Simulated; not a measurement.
# Sc3W: one candidate of a structure search, part 2 of 3

Aim: relax a trial structure of Sc3W and see where it ends.

DFT PBE, scalar-relativistic, plane waves, PAW. The steps go on from the part before.

## (4) Full relaxation

input.yaml

```yaml
crystal:
  lattice:
    - [4.59879623, 0.0, 0.0]
    - [0.0, 4.59879623, 0.0]
    - [0.0, 0.0, 4.01463034]
  atoms:
    - { symbol: Sc, position: [0.5, 0.5, 0.0] }
    - { symbol: Sc, position: [0.0, 0.5, 0.5] }
    - { symbol: Sc, position: [0.5, 0.0, 0.5] }
    - { symbol: W, position: [0.0, 0.0, 0.0] }
basis:
  ecutwfc: 420
kpoints:
  mp_grid: { grid: [10, 10, 12] }
hamiltonian:
  xc: pbe
scf:
  occupations: { method: gaussian, width: 0.1 }
output:
  forces: true
  stress: true
  eigenvalues: true
  write_density: true
  write_potential: true
  elf: true
  volumetric_format: npy
relax:
  adjacent_minimum: "off"
  f_tol: 0.01
  max_steps: 80
  cell: { stress_tol: 0.05 }
```

Run with:

```bash
dft run input.yaml --threads 1 --pin off --max-ram 2560MiB --backend cpu --events-out ev --progress --plain --runs-dir out
```

Log:

```text
Warning: RAYON_NUM_THREADS=1 ignored (pool sized by the plan → 1); use --threads N
Engine: dft, aarch64-unknown-linux-gnu
Pseudopotentials: kind: paw
Pseudopotential: Sc, paw, valence charge 11, recommended cutoff 420 eV (normal), Sc.paw
Pseudopotential: W, paw, valence charge 14, recommended cutoff 420 eV (normal), W.paw
Functional definition: PBE
  parameter kappa = 0.804
  parameter beta = 0.06672455060314922
  exchange = pbe_x(kappa = kappa, mu = beta*pi^2/3)
  correlation = pbe_c(beta = beta)
Crystal: 4 atoms, lattice volume = 84.905 Å³
Basis set: ecut = 420 eV, 1677 PW (Γ), exchange–correlation on 64×64×54 points (8 copies of the dense FFT grid, shifted against one another)
Bands: 29, of which v1, the nominal top of the filled ones, is band 24 counted from 1 (23 counted from 0)
Symmetry: 16 space group operations
Space group: P4/mmm (ITA 123), of the structure as read, at distance tolerance 4.4e-5 Å
k-points: 147 of 1200
Non-local potential: Sc, projectors of the file, l = 0: 3, l = 1: 2, l = 2: 3, l = 3: 1
Non-local potential: W, projectors of the file, l = 0: 3, l = 1: 2, l = 2: 2, l = 3: 1
PAW form: soft (Blöchl's): semilocal exchange-correlation on the pseudo side does not see the compensation charge
PAW one-centre angular grid: Sc, 590 points (default); XC on 64 Gauss nodes
PAW one-centre angular grid: W, 590 points (default); XC on 64 Gauss nodes
Initial density: superposition of atomic densities (neutral atoms: chi_scale 0, normalization atom), corrected by the library's trained network
Initial wavefunctions: pseudopotential atomic-orbital guess
Functional: x = pbe(κ = 0.804, μ = 0.2195149727645171), c = pbe(β = 0.06672455060314922)
SCF iter   1: F=—  HF=-16791.091368 eV  |F-HF|=—  |Δ(HF+E_count)|=         —  Δρ=1.15e-2  dr2=3.10e-1  ethr=1.77e-3  ⟨swp⟩=4.1  Hψ=15853  notcnv=0
preconditioner: auto → Kerker (q_TF=auto, 2.472 Å⁻¹)  [metal: Δε(μ)=0.006 eV  Ē_g=2.647 eV  σ=0.100 eV  W_gap=0.03  n_scr=18 (ndim 8)  ℏωp=15.6 eV  f_vac=0.000  D(μ)=4.23/eV (n_scr^D=30)]
SCF iter   2: F=—  HF=-16791.067267 eV  |F-HF|=—  |Δ(HF+E_count)|=   2.41e-2  Δρ=4.18e-3  dr2=3.70e-2  ethr=6.59e-4  ⟨swp⟩=1.0  Hψ=5443  notcnv=0  defer=1
SCF iter   3: F=—  HF=-16791.064869 eV  |F-HF|=—  |Δ(HF+E_count)|=   2.40e-3  Δρ=8.40e-4  dr2=4.97e-4  ethr=7.88e-5  ⟨swp⟩=2.0  Hψ=4963  notcnv=0  defer=1
SCF iter   4: F=—  HF=-16791.064967 eV  |F-HF|=—  |Δ(HF+E_count)|=   9.76e-5  Δρ=1.99e-4  dr2=4.60e-5  ethr=1.06e-6  ⟨swp⟩=2.0  Hψ=5329  notcnv=0  defer=1
SCF iter   5: F=—  HF=-16791.064792 eV  |F-HF|=—  |Δ(HF+E_count)|=   1.74e-4  Δρ=4.06e-5  dr2=1.73e-6  ethr=9.79e-8  ⟨swp⟩=2.0  Hψ=4599  notcnv=0  defer=1
SCF iter   6: F=—  HF=-16791.064792 eV  |F-HF|=—  |Δ(HF+E_count)|=   1.34e-8  Δρ=9.87e-6  dr2=1.14e-7  ethr=2.13e-10  ⟨swp⟩=10.6  Hψ=27633  notcnv=0
SCF iter   7: F=-16791.064792 eV  HF=-16791.064792 eV  |F-HF|=1.33e-9  |Δ(HF+E_count)|=   2.70e-9  Δρ=1.74e-6  dr2=3.06e-9  ethr=2.13e-10  ⟨swp⟩=7.1  Hψ=21609  notcnv=0
SCF 1 converged in 7 iterations: F = -16791.064792 eV  dr2 = 3.06e-9
relax step   1: F+E_penalty+E_count = -16791.06479239 eV  Δ(F+E_penalty+E_count) = +0.000e0 eV  max|allowed force component| = 1.984e-28 eV/Å  Δτ_max = 0.0000 Å  P = -2.267 GPa  Ω = 84.905 Å³  (7 SCF iters, dr2 threshold 1.00e-7 eV, accepted)
Crystal: 4 atoms, lattice volume = 80.368 Å³
Basis set: ecut = 420 eV, 1583 PW (Γ), exchange–correlation on 64×64×54 points (8 copies of the dense FFT grid, shifted against one another)
Initial density: handed on by an earlier stage of this run
Initial wavefunctions: those handed on with the density
iter 1 solved again at ethr=2.55e-4 eV; its pass at ethr=3.10e-3 eV (dr2=1.20e-1 eV) is discarded
SCF iter   1: F=—  HF=-16791.200193 eV  |F-HF|=—  |Δ(HF+E_count)|=         —  Δρ=8.07e-3  dr2=1.17e-1  ethr=2.55e-4  ⟨swp⟩=1.0  Hψ=25824  notcnv=0
preconditioner: auto → Kerker (q_TF=auto, 2.495 Å⁻¹)  [metal: Δε(μ)=0.009 eV  Ē_g=2.738 eV  σ=0.100 eV  W_gap=0.05  n_scr=18 (ndim 8)  ℏωp=16.0 eV  f_vac=0.000  D(μ)=3.06/eV (n_scr^D=26)]
SCF iter   2: F=—  HF=-16791.191005 eV  |F-HF|=—  |Δ(HF+E_count)|=   9.19e-3  Δρ=3.65e-3  dr2=1.69e-2  ethr=2.50e-4  ⟨swp⟩=1.5  Hψ=4382  notcnv=0
SCF iter   3: F=—  HF=-16791.190066 eV  |F-HF|=—  |Δ(HF+E_count)|=   9.40e-4  Δρ=9.50e-4  dr2=5.46e-4  ethr=3.60e-5  ⟨swp⟩=2.0  Hψ=4908  notcnv=0
SCF iter   4: F=—  HF=-16791.190136 eV  |F-HF|=—  |Δ(HF+E_count)|=   7.06e-5  Δρ=1.27e-4  dr2=1.23e-5  ethr=1.16e-6  ⟨swp⟩=2.2  Hψ=5818  notcnv=0
SCF iter   5: F=—  HF=-16791.190037 eV  |F-HF|=—  |Δ(HF+E_count)|=   9.89e-5  Δρ=3.56e-5  dr2=8.02e-7  ethr=2.62e-8  ⟨swp⟩=2.6  Hψ=7131  notcnv=0
SCF iter   6: F=-16791.190037 eV  HF=-16791.190037 eV  |F-HF|=1.38e-8  |Δ(HF+E_count)|=   3.82e-8  Δρ=6.46e-6  dr2=4.02e-8  ethr=8.51e-10  ⟨swp⟩=9.6  Hψ=27717  notcnv=0
SCF 2 converged in 6 iterations: F = -16791.190037 eV  dr2 = 4.02e-8
relax step   2: F+E_penalty+E_count = -16791.19003725 eV  Δ(F+E_penalty+E_count) = -1.252e-1 eV  max|allowed force component| = 1.233e-29 eV/Å  Δτ_max = 0.0000 Å  P = +2.944 GPa  Ω = 80.368 Å³  energy of the carried Pulay correction = +9.165e-4 eV  (6 SCF iters, dr2 threshold 4.00e-7 eV, accepted)
Crystal: 4 atoms, lattice volume = 82.702 Å³
Basis set: ecut = 420 eV, 1623 PW (Γ), exchange–correlation on 64×64×54 points (8 copies of the dense FFT grid, shifted against one another)
iter 1 solved again at ethr=4.81e-5 eV; its pass at ethr=3.10e-3 eV (dr2=2.26e-2 eV) is discarded
SCF iter   1: F=—  HF=-16791.228472 eV  |F-HF|=—  |Δ(HF+E_count)|=         —  Δρ=3.60e-3  dr2=2.32e-2  ethr=4.81e-5  ⟨swp⟩=1.0  Hψ=23490  notcnv=0
preconditioner: auto → Kerker (q_TF=auto, 2.483 Å⁻¹)  [metal: Δε(μ)=0.013 eV  Ē_g=2.707 eV  σ=0.100 eV  W_gap=0.07  n_scr=18 (ndim 8)  ℏωp=15.8 eV  f_vac=0.000  D(μ)=2.92/eV (n_scr^D=26)]
SCF iter   2: F=—  HF=-16791.226770 eV  |F-HF|=—  |Δ(HF+E_count)|=   1.70e-3  Δρ=1.63e-3  dr2=3.27e-3  ethr=4.81e-5  ⟨swp⟩=1.6  Hψ=4425  notcnv=0
SCF iter   3: F=—  HF=-16791.226645 eV  |F-HF|=—  |Δ(HF+E_count)|=   1.25e-4  Δρ=4.53e-4  dr2=1.28e-4  ethr=6.96e-6  ⟨swp⟩=2.0  Hψ=4992  notcnv=0
SCF iter   4: F=—  HF=-16791.226562 eV  |F-HF|=—  |Δ(HF+E_count)|=   8.33e-5  Δρ=6.28e-5  dr2=3.65e-6  ethr=2.71e-7  ⟨swp⟩=2.0  Hψ=5135  notcnv=0
iter 5 did not close the SCF: its close was put off for the readings that it lacked (scf_convergence_deferred on its scf_iter line)
SCF iter   5: F=-16791.226562 eV  HF=-16791.226562 eV  |F-HF|=1.42e-7  |Δ(HF+E_count)|=   4.72e-7  Δρ=1.61e-5  dr2=2.96e-7  ethr=7.77e-9  ⟨swp⟩=2.0  Hψ=5320  notcnv=0
SCF iter   6: F=-16791.226562 eV  HF=-16791.226562 eV  |F-HF|=8.45e-9  |Δ(HF+E_count)|=   6.37e-9  Δρ=3.41e-6  dr2=1.55e-8  ethr=6.29e-10  ⟨swp⟩=6.5  Hψ=25585  notcnv=0
the search or the solves at the SCF's close seem to have found levels that the self-consistency loop had missed (the run counts 1). By its estimate they hold under 1e-12 electrons; where the run keeps them, the occupations were computed again with them
SCF 3 converged in 6 iterations: F = -16791.226562 eV  dr2 = 1.55e-8
relax step   3: F+E_penalty+E_count = -16791.22656225 eV  Δ(F+E_penalty+E_count) = -3.653e-2 eV  max|allowed force component| = 3.293e-29 eV/Å  Δτ_max = 0.0000 Å  P = +0.292 GPa  Ω = 82.702 Å³  energy of the carried Pulay correction = +4.349e-4 eV  (6 SCF iters, dr2 threshold 4.00e-7 eV, accepted)
Crystal: 4 atoms, lattice volume = 82.972 Å³
Basis set: ecut = 420 eV, 1647 PW (Γ), exchange–correlation on 64×64×54 points (8 copies of the dense FFT grid, shifted against one another)
iter 1 solved again at ethr=6.17e-7 eV; its pass at ethr=3.10e-3 eV (dr2=2.90e-4 eV) is discarded
SCF iter   1: F=—  HF=-16791.226925 eV  |F-HF|=—  |Δ(HF+E_count)|=         —  Δρ=3.63e-4  dr2=3.09e-4  ethr=6.17e-7  ⟨swp⟩=2.0  Hψ=22126  notcnv=0
preconditioner: auto → Kerker (q_TF=auto, 2.482 Å⁻¹)  [metal: Δε(μ)=0.005 eV  Ē_g=2.691 eV  σ=0.100 eV  W_gap=0.03  n_scr=18 (ndim 8)  ℏωp=15.8 eV  f_vac=0.000  D(μ)=2.96/eV (n_scr^D=26)]
SCF iter   2: F=—  HF=-16791.226795 eV  |F-HF|=—  |Δ(HF+E_count)|=   1.29e-4  Δρ=1.26e-4  dr2=3.13e-5  ethr=6.17e-7  ⟨swp⟩=1.9  Hψ=4622  notcnv=0
SCF iter   3: F=—  HF=-16791.226792 eV  |F-HF|=—  |Δ(HF+E_count)|=   3.08e-6  Δρ=3.42e-5  dr2=8.78e-7  ethr=6.67e-8  ⟨swp⟩=2.0  Hψ=4681  notcnv=0
iter 4 did not close the SCF: its close was put off for the readings that it lacked (scf_convergence_deferred on its scf_iter line)
SCF iter   4: F=-16791.226792 eV  HF=-16791.226792 eV  |F-HF|=1.27e-7  |Δ(HF+E_count)|=   1.14e-7  Δρ=9.62e-6  dr2=1.62e-7  ethr=1.87e-9  ⟨swp⟩=2.0  Hψ=5181  notcnv=0
iter 5 did not close the SCF: its close was put off for the readings that it lacked (scf_convergence_deferred on its scf_iter line)
SCF iter   5: F=-16791.226792 eV  HF=-16791.226792 eV  |F-HF|=1.82e-10  |Δ(HF+E_count)|=   1.00e-8  Δρ=1.44e-6  dr2=1.37e-9  ethr=3.44e-10  ⟨swp⟩=2.0  Hψ=5069  notcnv=0
SCF iter   6: F=-16791.226792 eV  HF=-16791.226792 eV  |F-HF|=1.31e-10  |Δ(HF+E_count)|=  2.00e-10  Δρ=3.96e-7  dr2=1.91e-10  ethr=2.91e-12  ⟨swp⟩=4.6  Hψ=21644  notcnv=0
SCF 4 converged in 6 iterations: F = -16791.226792 eV  dr2 = 1.91e-10
relax step   4: F+E_penalty+E_count = -16791.22679227 eV  Δ(F+E_penalty+E_count) = -2.300e-4 eV  max|allowed force component| = 1.228e-29 eV/Å  Δτ_max = 0.0000 Å  P = +0.001 GPa  Ω = 82.972 Å³  energy of the carried Pulay correction = +3.806e-4 eV  (6 SCF iters, dr2 threshold 3.31e-7 eV, accepted)
Basis set: ecut = 420 eV, 1647 PW (Γ), exchange–correlation on 60×60×60 points (8 copies of the dense FFT grid, shifted against one another)
Initial wavefunctions: pseudopotential atomic-orbital guess (no wavefunctions were taken with the density)
iter 1 solved again at ethr=7.59e-8 eV; its pass at ethr=3.10e-3 eV (dr2=3.57e-5 eV) is discarded
SCF iter   1: F=—  HF=-16791.226712 eV  |F-HF|=—  |Δ(HF+E_count)|=         —  Δρ=1.58e-4  dr2=1.72e-6  ethr=7.59e-8  ⟨swp⟩=3.2  Hψ=26395  notcnv=0
preconditioner: auto → Kerker (q_TF=auto, 2.482 Å⁻¹)  [metal: Δε(μ)=0.002 eV  Ē_g=2.690 eV  σ=0.100 eV  W_gap=0.01  n_scr=18 (ndim 8)  ℏωp=15.8 eV  f_vac=0.000  D(μ)=2.96/eV (n_scr^D=26)]
SCF iter   2: F=—  HF=-16791.226516 eV  |F-HF|=—  |Δ(HF+E_count)|=   1.95e-4  Δρ=8.17e-5  dr2=4.59e-7  ethr=3.65e-9  ⟨swp⟩=2.3  Hψ=7587  notcnv=0
SCF iter   3: F=—  HF=-16791.226523 eV  |F-HF|=—  |Δ(HF+E_count)|=   6.25e-6  Δρ=3.34e-6  dr2=2.03e-9  ethr=9.77e-10  ⟨swp⟩=3.0  Hψ=8001  notcnv=0
SCF iter   4: F=—  HF=-16791.226523 eV  |F-HF|=—  |Δ(HF+E_count)|=   3.30e-9  Δρ=3.64e-7  dr2=4.03e-11  ethr=4.32e-12  ⟨swp⟩=2.8  Hψ=7609  notcnv=0
iter 5 did not close the SCF: its close was put off for the readings that it lacked (scf_convergence_deferred on its scf_iter line)
SCF iter   5: F=-16791.226523 eV  HF=-16791.226523 eV  |F-HF|=1.09e-11  |Δ(HF+E_count)|=  6.18e-11  Δρ=7.24e-8  dr2=3.01e-12  ethr=1.00e-12  ⟨swp⟩=1.0  Hψ=4263  notcnv=0
iter 6 did not close the SCF: its close was put off for the readings that it lacked (scf_convergence_deferred on its scf_iter line)
SCF iter   6: F=-16791.226523 eV  HF=-16791.226523 eV  |F-HF|=0.00e0  |Δ(HF+E_count)|=  7.28e-12  Δρ=1.44e-8  dr2=1.69e-13  ethr=1.00e-12  ⟨swp⟩=1.0  Hψ=4263  notcnv=0
iter 7 did not close the SCF: its close was put off for the readings that it lacked (scf_convergence_deferred on its scf_iter line)
SCF iter   7: F=-16791.226523 eV  HF=-16791.226523 eV  |F-HF|=7.28e-12  |Δ(HF+E_count)|=  3.64e-12  Δρ=3.49e-9  dr2=1.02e-14  ethr=1.00e-12  ⟨swp⟩=1.0  Hψ=4263  notcnv=0
iter 8 did not close the SCF: its close was put off for the readings that it lacked (scf_convergence_deferred on its scf_iter line)
SCF iter   8: F=-16791.226523 eV  HF=-16791.226523 eV  |F-HF|=0.00e0  |Δ(HF+E_count)|=  3.64e-12  Δρ=6.33e-10  dr2=3.08e-16  ethr=1.00e-12  ⟨swp⟩=1.0  Hψ=4263  notcnv=0
SCF iter   9: F=-16791.226523 eV  HF=-16791.226523 eV  |F-HF|=7.28e-12  |Δ(HF+E_count)|=  3.64e-12  Δρ=1.15e-10  dr2=1.75e-17  ethr=1.00e-12  ⟨swp⟩=2.0  Hψ=9821  notcnv=0
SCF 5 converged in 9 iterations: F = -16791.226523 eV  dr2 = 1.75e-17
relax step   5: F+E_penalty+E_count = -16791.22652260 eV  Δ(F+E_penalty+E_count) = +2.697e-4 eV  max|allowed force component| = 7.297e-30 eV/Å  Δτ_max = 0.0000 Å  P = -0.006 GPa  Ω = 82.972 Å³  stress off target by 1.40e-2 GPa  SCF on the basis re-selected at this cell (its energy is not comparable with the rows above)  (9 SCF iters)
basis re-selected at this cell: Δ(F+E_penalty+E_count) = +2.697e-4 eV, ΔP = -0.007 GPa vs the last step (what re-selecting the basis moved, of the pressure what is left beyond the Pulay correction that the steps carried, after the strain that the cell walked since its last selection, with what the two solves' SCF thresholds leave and, on support functions, any second-order correction that the steps lacked; it is no measure of the basis error at this ecutwfc). The dense FFT grid was sized anew with the basis: this SCF ran on 30×30×30 points, the steps before it on 32×32×27, so part of this shift can come from that change (see relax.cell in the input reference). This SCF's stress stands 1.40e-2 GPa from its target on what of the cell is left free (relax.cell.stress_tol is 5.00e-2 GPa) and its largest allowed force component is 7.30e-30 eV/Å (relax.f_tol is 1.00e-2 eV/Å): within both
SCF converged after 9 iterations
Free energy (F): -16791.226523 eV
Harris-Foulkes:  -16791.226523 eV  (|F-HF|=7.28e-12)
Internal energy: -16791.211723 eV  (E = F + TS)
E sigma→0 (E₀):  -16791.219123 eV
Entropy (-TS):   -0.014800 eV (-3.700 meV/atom)
Fermi energy:    12.576152 eV
--- Per-component energies (eV) ---
  E_band       = -601.777986
  E_kinetic    = 1231.206152
  E_local      = -3136.512967  (includes V_loc(G=0)·N_el)
  E_nonlocal   = 252.001596
  E_hartree    = 1074.684793
  E_xc         = -578.707055
  E_vxc        = -624.770801  (∫ρ·V_xc dr)
  E_paw        = -11429.107447  (= ΣΔE_a)
  E_vpaw       = -473.071519  (= ΣTr[D̂ρ^β])
  E_aug_tail   = -0.000032  (compensation charges beyond the density's cutoff)
  E_ewald      = -4204.776763
  E_smearing   = -0.014800  (= −TS)
  E_closure    = -0.000000  (closes the sum)
  Σ components = -16791.226523   (vs F -16791.226523, Δ=0.00e0)
--- Forces (eV/Å), atoms counted from 1 ---
  atom   1  Sc     0.00000000    -0.00000000     0.00000000
  atom   2  Sc    -0.00000000    -0.00000000     0.00000000
  atom   3  Sc     0.00000000     0.00000000     0.00000000
  atom   4  W     -0.00000000    -0.00000000     0.00000000
  max |Σ_I F_I| component: 9.07e-30 eV/Å
--- Stress (GPa, compression-positive) ---
       -0.013958       0.000000      -0.000000
        0.000000      -0.013958      -0.000000
       -0.000000      -0.000000       0.010517
  P = ⅓ Tr σ = -0.0058 GPa (-0.058 kbar)
--- Band table (eV; the first three rows and the last of 147) ---
  k-point 0: bands = ["-60.7961", "-36.6218", "-36.5025", "-36.5022", "-25.0170", "-25.0164", "-25.0164", "-15.4554", "-15.4552", "-15.4552", "-15.1266", "-15.1266", "-15.1264", "-15.0039", "-15.0039", "-15.0039", "6.4622", "9.9355", "9.9363", "10.3028", "10.9084", "10.9097", "10.9097", "13.8881", "13.8881", "13.8934", "15.0970", "15.0970", "15.1085"]
  k-point 1: bands = ["-60.7961", "-36.6200", "-36.5043", "-36.5022", "-25.0170", "-25.0164", "-25.0164", "-15.4511", "-15.4511", "-15.4490", "-15.1281", "-15.1281", "-15.1272", "-15.0128", "-15.0070", "-15.0070", "6.5329", "9.9672", "9.9826", "10.3377", "10.9402", "10.9459", "10.9459", "13.8314", "13.9121", "13.9121", "14.9043", "14.9043", "14.9232"]
  k-point 2: bands = ["-60.7961", "-36.6148", "-36.5096", "-36.5021", "-25.0173", "-25.0161", "-25.0161", "-15.4394", "-15.4394", "-15.4300", "-15.1329", "-15.1329", "-15.1293", "-15.0386", "-15.0155", "-15.0155", "6.7413", "10.0172", "10.1146", "10.4637", "11.0334", "11.0531", "11.0531", "13.6574", "13.9562", "13.9562", "14.4725", "14.5087", "14.5087"]
  k-point 146: bands = ["-60.7960", "-36.5417", "-36.5410", "-36.5410", "-25.0221", "-25.0215", "-25.0215", "-15.6634", "-15.3677", "-15.3677", "-15.3667", "-15.0641", "-15.0638", "-14.9756", "-14.9754", "-14.9754", "9.4614", "9.9882", "9.9882", "9.9884", "12.9129", "12.9183", "13.1342", "13.1394", "13.1403", "13.1403", "13.6391", "13.6391", "13.6448"]
--- Relaxed structure (4 steps of the walk, 4 accepted, 1 SCFs on fresh bases) ---
  F+E_penalty+E_count = -16791.22652260 eV   max|allowed force component| = 7.297e-30 eV/Å   (the final SCF, on the basis selected at the relaxed cell)
  cell:  # Å, volume = 82.9718 Å³
    - [4.362587714103866, 2.0151467898695943e-34, 2.115904129363074e-33]
    - [2.0151467898695943e-34, 4.362587714103866, 1.108330734428277e-33]
    - [1.847129659465752e-33, 9.675441073392035e-34, 4.359557263287965]
  atoms:
    - { symbol: Sc, position: [0.5, 0.5, -8.552847072295026e-50] }
    - { symbol: Sc, position: [1.9132184396671782e-35, 0.5, 0.5] }
    - { symbol: Sc, position: [0.5, 1.8522396841313915e-35, 0.5] }
    - { symbol: W, position: [4.492953688270253e-35, -1.4929171351372146e-35, 0.0] }
```

Run time: 3.2 min. Hardware: 1 thread of Arm Neoverse N1, shared host; peak memory 0.56 GiB.

The steps of the relaxation:

```csv
step,E - E(step 1) (eV/cell),largest force component (eV/Å),pressure (GPa),volume (Å³)
1,0.0000,0.0000,-2.27,84.91
2,-0.1252,0.0000,2.94,80.37
3,-0.1618,0.0000,0.29,82.70
4,-0.1620,0.0000,0.00,82.97
5,-0.1617,0.0000,-0.01,82.97
```

Step 1 is the start. Step 5 repeats the geometry before it on a plane-wave basis chosen anew for that cell, so its energy need not be comparable with the rows above.

|  | before | after | change |
| --- | --- | --- | --- |
| a (Å) | 4.599 | 4.363 | -5.1 % |
| b (Å) | 4.599 | 4.363 | -5.1 % |
| c (Å) | 4.015 | 4.360 | +8.6 % |
| volume (Å³/atom) | 21.23 | 20.74 | -2.3 % |
| shortest distance (Å) | 3.052 | 3.084 | +1.0 % |
| space group (0.01 Å) | P4/mmm | Pm-3m | changed |

Forces and stress were held to the start's 16 operations: a distortion of lower symmetry was not tested.

Density in a lattice plane of the grid's cell (edges 4.36 and 4.36 Å, at 0.000 of the third edge), which holds Sc and W.

Ten even steps from ' ' (0.13 e/Å³) to '@' (7.43 e/Å³):
```
******==::..                          ..::==****
****++--..                              ..--++**
==--::..                                  ..::--
......                                      ....
                                                
                                                
                  ..::::--::::..                
                ..::==**##**==::..              
                ..==##@@@@@@##==..              
                ::++%%@@@@@@%%++::              
                ..==##@@@@@@##==..              
                ..::==**##**==::..              
                  ..::::--::::..                
                                                
                                                
......                                      ....
==--::..                                  ..::--
****++--..                              ..--++**
******==::..                          ..::==****
==++**++--..                          ..--++**++
```
Columns run along the first of these edges and rows up along the second, over one cell in 24 and 20 even steps from the bottom left corner. Atoms in the plane (fractional): Sc at (0.50, 0.50), W at (0.00, 0.00).

ELF in the same plane.

Values, 12 rows by 12 columns:
```
0.47 0.68 0.50 0.20 0.35 0.54 0.59 0.54 0.35 0.20 0.50 0.68
0.54 0.50 0.31 0.29 0.37 0.32 0.28 0.32 0.37 0.29 0.31 0.50
0.17 0.20 0.29 0.32 0.19 0.12 0.13 0.12 0.19 0.32 0.29 0.20
0.30 0.35 0.37 0.19 0.19 0.51 0.62 0.51 0.19 0.19 0.37 0.35
0.56 0.54 0.32 0.12 0.51 0.71 0.51 0.71 0.51 0.12 0.32 0.54
0.66 0.59 0.28 0.13 0.62 0.51 0.00 0.51 0.62 0.13 0.28 0.59
0.56 0.54 0.32 0.12 0.51 0.71 0.51 0.71 0.51 0.12 0.32 0.54
0.30 0.35 0.37 0.19 0.19 0.51 0.62 0.51 0.19 0.19 0.37 0.35
0.17 0.20 0.29 0.32 0.19 0.12 0.13 0.12 0.19 0.32 0.29 0.20
0.54 0.50 0.31 0.29 0.37 0.32 0.28 0.32 0.37 0.29 0.31 0.50
0.47 0.68 0.50 0.20 0.35 0.54 0.59 0.54 0.35 0.20 0.50 0.68
0.00 0.47 0.54 0.17 0.30 0.56 0.66 0.56 0.30 0.17 0.54 0.47
```
Columns run along the first of these edges and rows up along the second, over one cell in 12 and 12 even steps from the bottom left corner. Atoms in the plane (fractional): Sc at (0.50, 0.50), W at (0.00, 0.00).

Both are smooth fields of the valence electrons: close to the nuclei they are not physical.

The highest ELF values outside the cores: 0.89 between the atoms, 2.2 Å from Sc.

(Continued in part 3 of 3.)
